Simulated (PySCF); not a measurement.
# C4H8NPSi2: runs on many settings

Which settings matter for C4H8NPSi2 (`[SiH3]c1cpcc([SiH3])n1`), and how do bad ones show?

The runs use PySCF 2.14.0, with density-fitted response routines of our own; the level of theory stands in each step. All values are computed, except where a source is named. Atoms count from 0, in the outputs and in this text.

### Step 1. Starting geometry

16 atoms, charge 0, multiplicity 1; geometry from: GFN2-xTB.

Bonds of the start (Å): Si0–C1 1.90, C1–C2 1.39, C2–P3 1.74, P3–C4 1.74, C4–C5 1.38, C5–Si6 1.90, C5–N7 1.33, N7–C1 1.33, Si0–H8 1.47, Si0–H9 1.46, Si0–H10 1.46, C2–H11 1.08, C4–H12 1.08, Si6–H13 1.46, Si6–H14 1.47, Si6–H15 1.46.

### Step 2. Indirect couplings: wB97X-D/def2-SVP

What the job is given:

```
{"job": {"kind": "j", "xc": "wB97X-D", "basis": "def2-SVP", "scf": {"conv": 1e-11}}, "charge": 0, "multiplicity": 1}
Si     2.610175    -0.864487     0.620384
C      1.161284     0.207162     0.025677
C      1.327034     1.479200    -0.496819
P      0.035324     2.496616    -1.050988
C     -1.286583     1.420759    -0.725959
C     -1.158024     0.154957    -0.178805
Si    -2.638083    -0.983920     0.157365
N     -0.006983    -0.407706     0.171560
H      3.851067    -0.107884     0.421098
H      2.628255    -2.093631    -0.169528
H      2.413148    -1.160421     2.037714
H      2.334197     1.872389    -0.565612
H     -2.282683     1.769385    -0.970345
H     -2.459955    -2.209831    -0.617699
H     -3.860398    -0.286601    -0.258010
H     -2.675374    -1.277042     1.588555
```

Level: wB97X-D/def2-SVP indirect spin-spin coupling, non-relativistic, gas phase.

Launch:

```sh
> OMP_NUM_THREADS=1 python probes_run.py task.json out
```

One launch serves the whole session: the jobs run in the order shown.

The log of the run:

```text
final grid: 134584 points
cycle   1  E = -1131.7217355236  dE =  1.101e+00  |g| = 3.046e-01  |ddm| = 4.350e+00
cycle   2  E = -1131.7379333315  dE = -1.620e-02  |g| = 2.624e-01  |ddm| = 6.801e-01
cycle   3  E = -1131.7519330303  dE = -1.400e-02  |g| = 6.916e-02  |ddm| = 3.268e-01
cycle   4  E = -1131.7531091878  dE = -1.176e-03  |g| = 2.244e-02  |ddm| = 1.054e-01
cycle   5  E = -1131.7532448575  dE = -1.357e-04  |g| = 7.349e-03  |ddm| = 3.889e-02
cycle   6  E = -1131.7532609162  dE = -1.606e-05  |g| = 8.318e-04  |ddm| = 1.227e-02
cycle   7  E = -1131.7532615143  dE = -5.981e-07  |g| = 3.575e-04  |ddm| = 4.331e-03
cycle   8  E = -1131.7532615667  dE = -5.237e-08  |g| = 1.640e-04  |ddm| = 1.148e-03
cycle   9  E = -1131.7532615762  dE = -9.536e-09  |g| = 2.994e-05  |ddm| = 3.510e-04
cycle  10  E = -1131.7532615768  dE = -6.112e-10  |g| = 1.071e-05  |ddm| = 1.114e-04
cycle  11  E = -1131.7532615769  dE = -7.253e-11  |g| = 3.019e-06  |ddm| = 3.930e-05
cycle  12  E = -1131.7532615769  dE = -7.958e-12  |g| = 1.378e-06  |ddm| = 8.903e-06
converged SCF energy = -1131.7532615769

Indirect spin-spin couplings (Hz)
  i      j    bonds     total        FC       PSO       DSO        SD
  0 Si   1 C    1    -95.317   -94.602     0.768    -0.127    -1.355
  0 Si   2 C    2    -10.616   -10.628     0.021    -0.003    -0.006
  0 Si   3 P    3     -1.425    -1.545     0.315     0.059    -0.255
  0 Si   4 C    4      2.124     2.076     0.018     0.037    -0.006
  0 Si   5 C    3     -8.455    -8.271    -0.158     0.040    -0.066
  0 Si   6 Si   4     -0.715    -0.726     0.025    -0.016     0.001
  0 Si   7 N    2     14.865    14.682     0.078     0.009     0.096
  0 Si   8 H    1   -151.073  -151.245     0.631    -0.202    -0.257
  0 Si   9 H    1   -171.016  -171.228     0.732    -0.200    -0.320
  0 Si  10 H    1   -171.076  -171.289     0.732    -0.200    -0.319
  0 Si  11 H    3     -3.800    -3.778    -0.002    -0.065     0.045
  0 Si  12 H    5     -1.163    -1.209    -0.151     0.209    -0.012
  0 Si  13 H    5     -0.151    -0.146    -0.051     0.035     0.011
  0 Si  14 H    5      0.153     0.088    -0.085     0.151    -0.001
  0 Si  15 H    5     -0.151    -0.147    -0.051     0.035     0.011
  1 C    2 C    1    126.283   132.672    -6.698     0.309         -
  1 C    3 P    2    -15.440   -16.204     4.206    -0.001    -3.441
  1 C    4 C    3     30.261    29.092     1.134     0.036         -
  1 C    5 C    2    -18.065   -18.198     0.130     0.002         -
  1 C    6 Si   3     -8.468    -8.284    -0.158     0.041    -0.066
  1 C    7 N    1    -16.929   -22.001     5.720    -0.125    -0.522
  1 C    8 H    2      6.769     6.978    -0.188    -0.020         -
  1 C    9 H    2     -0.232    -0.125    -0.082    -0.025         -
  1 C   10 H    2     -0.195    -0.088    -0.082    -0.026         -
  1 C   11 H    2     -2.521    -1.260    -1.198    -0.063         -
  1 C   12 H    4     -2.522    -2.591     0.432    -0.363         -
  1 C   13 H    4     -1.485    -1.439     0.088    -0.134         -
  1 C   14 H    4      2.329     2.478     0.119    -0.267         -
  1 C   15 H    4     -1.483    -1.438     0.088    -0.134         -
  2 C    3 P    1     -4.337    29.459   -39.593     0.234     5.563
  2 C    4 C    2     -8.975    -8.772    -0.236     0.033         -
  2 C    5 C    3     30.150    28.982     1.133     0.036         -
  2 C    6 Si   4      2.142     2.094     0.018     0.037    -0.006
  2 C    7 N    2      5.458     5.623    -0.690    -0.000     0.525
  2 C    8 H    3      0.749     0.712    -0.118     0.155         -
  2 C    9 H    3      3.108     3.210     0.114    -0.215         -
  2 C   10 H    3      3.115     3.216     0.114    -0.216         -
  2 C   11 H    1    213.029   212.479    -0.501     1.052         -
  2 C   12 H    3      8.717     9.158     0.007    -0.448         -
  2 C   13 H    5      1.446     1.546     0.067    -0.166         -
  2 C   14 H    5     -0.151    -0.032     0.082    -0.201         -
  2 C   15 H    5      1.448     1.548     0.067    -0.167         -
  3 P    4 C    1     -4.516    29.284   -39.586     0.234     5.553
  3 P    5 C    2    -15.497   -16.256     4.206    -0.001    -3.447
  3 P    6 Si   3     -1.431    -1.551     0.317     0.059    -0.256
  3 P    7 N    3    -21.247    -9.044    -4.287     0.012    -7.928
  3 P    8 H    4      0.206     0.307     0.059    -0.199     0.038
  3 P    9 H    4     -1.520    -1.185     0.034    -0.316    -0.054
  3 P   10 H    4     -1.524    -1.189     0.034    -0.315    -0.054
  3 P   11 H    2     17.520    26.501    -8.261    -0.327    -0.394
  3 P   12 H    2     17.315    26.299    -8.263    -0.327    -0.394
  3 P   13 H    4     -1.528    -1.193     0.034    -0.316    -0.054
  3 P   14 H    4      0.200     0.303     0.059    -0.200     0.038
  3 P   15 H    4     -1.525    -1.190     0.034    -0.315    -0.054
  4 C    5 C    1    126.324   132.714    -6.699     0.309         -
  4 C    6 Si   2    -10.595   -10.605     0.019    -0.003    -0.006
  4 C    7 N    2      5.405     5.571    -0.690    -0.000     0.525
  4 C    8 H    5     -0.150    -0.031     0.082    -0.201         -
  4 C    9 H    5      1.444     1.544     0.067    -0.167         -
  4 C   10 H    5      1.443     1.543     0.067    -0.167         -
  4 C   11 H    3      8.714     9.154     0.007    -0.448         -
  4 C   12 H    1    212.688   212.137    -0.501     1.052         -
  4 C   13 H    3      3.113     3.214     0.114    -0.216         -
  4 C   14 H    3      0.722     0.686    -0.117     0.153         -
  4 C   15 H    3      3.115     3.216     0.114    -0.216         -
  5 C    6 Si   1    -95.422   -94.708     0.769    -0.128    -1.355
  5 C    7 N    1    -16.976   -22.047     5.719    -0.126    -0.523
  5 C    8 H    4      2.322     2.470     0.119    -0.267         -
  5 C    9 H    4     -1.482    -1.436     0.088    -0.134         -
  5 C   10 H    4     -1.480    -1.434     0.088    -0.134         -
  5 C   11 H    4     -2.565    -2.634     0.432    -0.363         -
  5 C   12 H    2     -2.488    -1.227    -1.198    -0.063         -
  5 C   13 H    2     -0.191    -0.084    -0.082    -0.025         -
  5 C   14 H    2      6.809     7.018    -0.187    -0.022         -
  5 C   15 H    2     -0.205    -0.098    -0.082    -0.024         -
  6 Si   7 N    2     14.894    14.711     0.078     0.009     0.096
  6 Si   8 H    5      0.152     0.087    -0.085     0.151    -0.001
  6 Si   9 H    5     -0.151    -0.146    -0.051     0.035     0.011
  6 Si  10 H    5     -0.151    -0.146    -0.051     0.035     0.011
  6 Si  11 H    5     -1.159    -1.205    -0.151     0.209    -0.012
  6 Si  12 H    3     -3.796    -3.773    -0.002    -0.065     0.044
  6 Si  13 H    1   -170.865  -171.082     0.732    -0.200    -0.314
  6 Si  14 H    1   -151.268  -151.433     0.630    -0.202    -0.263
  6 Si  15 H    1   -170.834  -171.048     0.731    -0.200    -0.317
  7 N    8 H    3     -6.995    -7.196     0.059     0.145    -0.002
  7 N    9 H    3     -1.131    -1.171     0.090    -0.045    -0.005
  7 N   10 H    3     -1.129    -1.169     0.090    -0.045    -0.005
  7 N   11 H    3     -3.424    -3.514    -0.102     0.181     0.012
  7 N   12 H    3     -3.448    -3.538    -0.102     0.181     0.012
  7 N   13 H    3     -1.138    -1.178     0.090    -0.046    -0.005
  7 N   14 H    3     -7.013    -7.214     0.059     0.145    -0.002
  7 N   15 H    3     -1.140    -1.180     0.090    -0.046    -0.005
  8 H    9 H    2      1.659     3.263     0.514    -2.119         -
  8 H   10 H    2      1.651     3.256     0.514    -2.120         -
  8 H   11 H    4      0.973     0.039    -0.818     1.752         -
  8 H   12 H    6     -0.435     0.013     0.530    -0.978         -
  8 H   13 H    6     -0.383    -0.008     0.261    -0.636         -
  8 H   14 H    6     -0.471    -0.013     0.323    -0.781         -
  8 H   15 H    6     -0.383    -0.008     0.261    -0.636         -
  9 H   10 H    2      0.002     1.618     0.537    -2.154         -
  9 H   11 H    4     -0.650    -0.082     0.314    -0.882         -
  9 H   12 H    6     -0.810    -0.449     0.504    -0.865         -
  9 H   14 H    6     -0.383    -0.008     0.261    -0.635         -
  9 H   15 H    6     -0.210    -0.139     0.121    -0.192         -
 10 H   11 H    4     -0.647    -0.078     0.315    -0.884         -
 10 H   12 H    6     -0.809    -0.448     0.504    -0.865         -
 10 H   13 H    6     -0.210    -0.139     0.121    -0.193         -
 10 H   14 H    6     -0.383    -0.008     0.261    -0.636         -
 11 H   12 H    4      0.536     1.487     0.992    -1.943         -
 11 H   13 H    6     -0.811    -0.450     0.504    -0.864         -
 11 H   14 H    6     -0.435     0.013     0.529    -0.978         -
 11 H   15 H    6     -0.810    -0.450     0.504    -0.865         -
 12 H   13 H    4     -0.648    -0.079     0.315    -0.885         -
 12 H   14 H    4      0.981     0.052    -0.813     1.742         -
 12 H   15 H    4     -0.652    -0.084     0.315    -0.883         -
 13 H   14 H    2      1.651     3.256     0.514    -2.119         -
 13 H   15 H    2     -0.067     1.543     0.535    -2.145         -
 14 H   15 H    2      1.683     3.292     0.515    -2.124         -
```

Run time: 74 s. Hardware: 1 thread of Arm Neoverse V1, shared host; peak memory 0.94 GiB.

This basis has no tight s functions, so the Fermi-contact terms are rough.

Beyond four bonds or across contacts, the largest of 1 Hz or more: C2–H15 1.4 Hz, C2–H13 1.4 Hz, C4–H9 1.4 Hz, C4–H10 1.4 Hz.

A choice of the couplings up to four bonds, sorted by the number of bonds, with means over like pairs; isotopes 13C, 1H, 15N, 31P, 29Si:

| pair | bonds | J (Hz) | Fermi contact (Hz) | dihedral (°) |
| --- | --- | --- | --- | --- |
| C2–H11 | 1 | 212.9 | 212.3 | – |
| Si0–H8 | 1 | -164.4 | -164.6 | – |
| C1–C2 | 1 | 126.3 | 132.7 | – |
| Si0–C1 | 1 | -95.4 | -94.7 | – |
| C1–N7 | 1 | -17.0 | -22.0 | – |
| C2–P3 | 1 | -4.4 | 29.4 | – |
| C1–C5 | 2 | -18.1 | -18.2 | – |
| P3–H11 | 2 | 17.4 | 26.4 | – |
| C1–P3 | 2 | -15.5 | -16.2 | – |
| Si0–N7 | 2 | 14.9 | 14.7 | – |
| Si0–C2 | 2 | -10.6 | -10.6 | – |
| C2–C4 | 2 | -9.0 | -8.8 | – |
| C2–N7 | 2 | 5.4 | 5.6 | – |
| C1–H11 | 2 | -2.5 | -1.2 | – |
| C1–H8 | 2 | 2.1 | 2.3 | – |
| C1–C4 | 3 | 30.2 | 29.0 | – |
| P3–N7 | 3 | -21.2 | -9.0 | – |
| C2–H12 | 3 | 8.7 | 9.2 | -180 |
| Si0–C5 | 3 | -8.5 | -8.3 | 180 |
| Si0–H11 | 3 | -3.8 | -3.8 | 0 |
| N7–H11 | 3 | -3.4 | -3.5 | -180 |
| N7–H8 | 3 | -3.1 | -3.2 | – |
| C2–H8 | 3 | 2.3 | 2.4 | – |
| Si0–P3 | 3 | -1.4 | -1.5 | -180 |
| C1–H12 | 4 | -2.5 | -2.6 | – |
| Si0–C4 | 4 | 2.1 | 2.1 | – |

Means hide unlike values in this fixed geometry: C1–H8 from -0.2 to 6.8 Hz; N7–H8 from -7.0 to -1.1 Hz. They hold only if the pairs exchange fast.

The spin-dipole term was solved for some atoms only; pairs without it lack that part.

Quadrupole couplings from the field gradients of the same density:

| atom | isotope | eQq/h (MHz) | η |
| --- | --- | --- | --- |
| N7 | 14N | -5.271 | 0.33 |

### Step 3. Indirect couplings: PBE/cc-pVDZ

Settings changed since step 2:

```diff
@@ -1,2 +1,2 @@
-{"job": {"kind": "j", "xc": "wB97X-D", "basis": "def2-SVP", "scf": {"conv": 1e-11}}, "charge": 0, "multiplicity": 1}
+{"job": {"kind": "j", "xc": "PBE", "basis": "cc-pVDZ"}, "charge": 0, "multiplicity": 1}
 Si     2.610175    -0.864487     0.620384
```

Method: PBE/cc-pVDZ indirect spin-spin coupling, non-relativistic, gas phase.

The log of the run:

```text
coarse grid: 15240 points
cycle   1  E = -1131.4570338381  dE =  9.027e-01  |g| = 4.766e-01  |ddm| = 8.252e+00
cycle   2  E = -1131.2059754763  dE =  2.511e-01  |g| = 1.011e+00  |ddm| = 2.771e+00
cycle   3  E = -1131.5109947690  dE = -3.050e-01  |g| = 2.098e-01  |ddm| = 1.974e+00
cycle   4  E = -1131.5208281533  dE = -9.833e-03  |g| = 1.190e-01  |ddm| = 4.778e-01
cycle   5  E = -1131.5246417319  dE = -3.814e-03  |g| = 1.963e-02  |ddm| = 1.978e-01
cycle   6  E = -1131.5247399809  dE = -9.825e-05  |g| = 7.836e-03  |ddm| = 5.919e-02
cycle   7  E = -1131.5247624210  dE = -2.244e-05  |g| = 1.037e-03  |ddm| = 2.147e-02
cycle   8  E = -1131.5247627188  dE = -2.979e-07  |g| = 5.264e-04  |ddm| = 2.571e-03
final grid: 134584 points
cycle   9  E = -1131.5578668937  dE =  1.017e-05  |g| = 1.387e-02  |ddm| = 7.732e-02
cycle  10  E = -1131.5575448637  dE =  3.220e-04  |g| = 3.422e-02  |ddm| = 8.304e-02
cycle  11  E = -1131.5579156171  dE = -3.708e-04  |g| = 5.392e-03  |ddm| = 6.362e-02
cycle  12  E = -1131.5579238277  dE = -8.211e-06  |g| = 1.148e-03  |ddm| = 8.605e-03
cycle  13  E = -1131.5579242399  dE = -4.122e-07  |g| = 2.299e-04  |ddm| = 2.549e-03
cycle  14  E = -1131.5579242564  dE = -1.646e-08  |g| = 4.735e-05  |ddm| = 5.761e-04
cycle  15  E = -1131.5579242569  dE = -5.623e-10  |g| = 2.215e-05  |ddm| = 1.058e-04
converged SCF energy = -1131.5579242569

Indirect spin-spin couplings (Hz)
  i      j    bonds     total        FC       PSO       DSO        SD
  0 Si   1 C    1    -79.265   -78.856     1.052    -0.129    -1.333
  0 Si   2 C    2    -11.305   -11.326     0.023    -0.003     0.002
  0 Si   3 P    3      1.736     1.642     0.364     0.058    -0.329
  0 Si   4 C    4      1.499     1.422     0.033     0.037     0.007
  0 Si   5 C    3     -7.134    -6.883    -0.195     0.040    -0.097
  0 Si   6 Si   4     -0.720    -0.724     0.020    -0.016    -0.001
  0 Si   7 N    2     13.642    13.463     0.080     0.009     0.090
  0 Si   8 H    1   -164.080  -164.249     0.719    -0.212    -0.339
  0 Si   9 H    1   -187.557  -187.830     0.877    -0.211    -0.392
  0 Si  10 H    1   -187.629  -187.901     0.876    -0.211    -0.392
  0 Si  11 H    3     -3.411    -3.416     0.025    -0.066     0.047
  0 Si  12 H    5     -1.608    -1.661    -0.135     0.208    -0.020
  0 Si  14 H    5      0.165     0.090    -0.075     0.151    -0.001
  1 C    2 C    1     61.512    67.538    -6.340     0.314         -
  1 C    3 P    2     -1.355    -4.918     4.277     0.002    -0.716
  1 C    4 C    3     16.447    15.217     1.194     0.036         -
  1 C    5 C    2     -6.397    -6.542     0.142     0.003         -
  1 C    6 Si   3     -7.146    -6.895    -0.195     0.040    -0.097
  1 C    7 N    1     -2.049    -7.237     5.419    -0.128    -0.103
  1 C    8 H    2      2.939     3.165    -0.207    -0.019         -
  1 C    9 H    2     -0.801    -0.697    -0.079    -0.025         -
  1 C   10 H    2     -0.804    -0.700    -0.079    -0.025         -
  1 C   11 H    2      2.244     3.431    -1.127    -0.060         -
  1 C   12 H    4     -0.796    -0.903     0.468    -0.361         -
  1 C   13 H    4     -0.706    -0.660     0.088    -0.133         -
  1 C   14 H    4      1.904     2.046     0.125    -0.267         -
  1 C   15 H    4     -0.706    -0.661     0.088    -0.133         -
  2 C    3 P    1    -40.099    -6.064   -36.801     0.239     2.528
  2 C    4 C    2     -2.762    -2.455    -0.341     0.033         -
  2 C    5 C    3     16.443    15.213     1.193     0.036         -
  2 C    6 Si   4      1.498     1.422     0.033     0.037     0.007
  2 C    7 N    2      1.071     1.968    -0.884    -0.001    -0.011
  2 C    8 H    3      0.420     0.377    -0.113     0.156         -
  2 C    9 H    3      2.013     2.130     0.098    -0.215         -
  2 C   10 H    3      2.022     2.139     0.098    -0.215         -
  2 C   11 H    1    153.264   152.648    -0.450     1.066         -
  2 C   12 H    3      4.709     5.175    -0.019    -0.447         -
  2 C   13 H    5      0.728     0.825     0.070    -0.166         -
  2 C   15 H    5      0.731     0.828     0.070    -0.166         -
  3 P    4 C    1    -40.063    -6.032   -36.795     0.239     2.526
  3 P    5 C    2     -1.344    -4.909     4.279     0.001    -0.715
  3 P    6 Si   3      1.741     1.645     0.366     0.058    -0.329
  3 P    7 N    3    -10.061     0.404    -4.616     0.011    -5.860
  3 P    8 H    4      0.311     0.458     0.015    -0.198     0.036
  3 P    9 H    4     -0.519    -0.169     0.005    -0.314    -0.040
  3 P   10 H    4     -0.522    -0.173     0.005    -0.314    -0.040
  3 P   11 H    2     26.839    35.387    -7.901    -0.322    -0.324
  3 P   12 H    2     26.840    35.389    -7.903    -0.322    -0.324
  3 P   13 H    4     -0.522    -0.173     0.004    -0.314    -0.040
  3 P   14 H    4      0.307     0.455     0.015    -0.198     0.036
  3 P   15 H    4     -0.521    -0.172     0.005    -0.314    -0.040
  4 C    5 C    1     61.551    67.578    -6.341     0.314         -
  4 C    6 Si   2    -11.290   -11.309     0.021    -0.003     0.001
  4 C    7 N    2      1.067     1.965    -0.885    -0.001    -0.011
  4 C    9 H    5      0.728     0.825     0.070    -0.166         -
  4 C   10 H    5      0.726     0.823     0.070    -0.166         -
  4 C   11 H    3      4.710     5.175    -0.019    -0.447         -
  4 C   12 H    1    153.237   152.621    -0.450     1.066         -
  4 C   13 H    3      2.013     2.130     0.098    -0.215         -
  4 C   14 H    3      0.407     0.365    -0.112     0.154         -
  4 C   15 H    3      2.018     2.134     0.098    -0.215         -
  5 C    6 Si   1    -79.293   -78.886     1.053    -0.129    -1.332
  5 C    7 N    1     -2.044    -7.231     5.419    -0.128    -0.103
  5 C    8 H    4      1.897     2.039     0.125    -0.266         -
  5 C    9 H    4     -0.706    -0.660     0.088    -0.133         -
  5 C   10 H    4     -0.705    -0.660     0.088    -0.133         -
  5 C   11 H    4     -0.795    -0.902     0.468    -0.361         -
  5 C   12 H    2      2.252     3.439    -1.127    -0.060         -
  5 C   13 H    2     -0.836    -0.732    -0.080    -0.024         -
  5 C   14 H    2      2.979     3.206    -0.206    -0.021         -
  5 C   15 H    2     -0.821    -0.718    -0.080    -0.024         -
  6 Si   7 N    2     13.681    13.502     0.080     0.009     0.090
  6 Si   8 H    5      0.165     0.090    -0.075     0.151    -0.001
  6 Si  11 H    5     -1.607    -1.661    -0.135     0.208    -0.020
  6 Si  12 H    3     -3.405    -3.409     0.025    -0.066     0.046
  6 Si  13 H    1   -187.461  -187.734     0.877    -0.212    -0.392
  6 Si  14 H    1   -164.208  -164.376     0.717    -0.212    -0.337
  6 Si  15 H    1   -187.484  -187.758     0.877    -0.212    -0.392
  7 N    8 H    3     -5.419    -5.627     0.067     0.145    -0.004
  7 N    9 H    3     -0.261    -0.310     0.098    -0.045    -0.004
  7 N   10 H    3     -0.256    -0.306     0.098    -0.045    -0.004
  7 N   11 H    3     -1.078    -1.073    -0.177     0.180    -0.007
  7 N   12 H    3     -1.079    -1.075    -0.177     0.180    -0.007
  7 N   13 H    3     -0.264    -0.314     0.099    -0.045    -0.004
  7 N   14 H    3     -5.440    -5.648     0.067     0.145    -0.004
  7 N   15 H    3     -0.265    -0.314     0.099    -0.045    -0.004
  8 H    9 H    2     -0.254     1.358     0.489    -2.101         -
  8 H   10 H    2     -0.235     1.378     0.490    -2.103         -
  8 H   11 H    4      0.953     0.014    -0.811     1.751         -
  8 H   12 H    6     -0.437     0.007     0.532    -0.977         -
  8 H   13 H    6     -0.387    -0.011     0.258    -0.634         -
  8 H   14 H    6     -0.474    -0.014     0.320    -0.780         -
  8 H   15 H    6     -0.387    -0.011     0.258    -0.635         -
  9 H   10 H    2     -2.061    -0.431     0.506    -2.136         -
  9 H   11 H    4     -0.542     0.025     0.311    -0.879         -
  9 H   12 H    6     -0.725    -0.370     0.508    -0.864         -
  9 H   14 H    6     -0.387    -0.011     0.258    -0.634         -
  9 H   15 H    6     -0.151    -0.083     0.123    -0.191         -
 10 H   11 H    4     -0.542     0.026     0.312    -0.880         -
 10 H   12 H    6     -0.724    -0.369     0.508    -0.863         -
 10 H   13 H    6     -0.151    -0.082     0.123    -0.192         -
 10 H   14 H    6     -0.388    -0.011     0.258    -0.635         -
 11 H   12 H    4      1.139     2.107     0.972    -1.940         -
 11 H   13 H    6     -0.725    -0.370     0.508    -0.863         -
 11 H   14 H    6     -0.437     0.008     0.532    -0.977         -
 11 H   15 H    6     -0.726    -0.371     0.508    -0.863         -
 12 H   13 H    4     -0.544     0.025     0.313    -0.882         -
 12 H   14 H    4      0.952     0.018    -0.806     1.740         -
 12 H   15 H    4     -0.545     0.023     0.313    -0.880         -
 13 H   14 H    2     -0.195     1.416     0.490    -2.101         -
 13 H   15 H    2     -2.140    -0.517     0.505    -2.128         -
 14 H   15 H    2     -0.186     1.430     0.490    -2.107         -
```

Run time: 46 s. Hardware: 1 thread of Arm Neoverse V1, shared host; peak memory 0.61 GiB.

The basis is not made for couplings: without tight functions at the nuclei these values are rough.

In short: J(Si0,H8) -179.7 Hz, J(C2,H11) 153.3 Hz, J(Si0,C1) -79.3 Hz (means over like pairs).

[end of part 1 of 2]
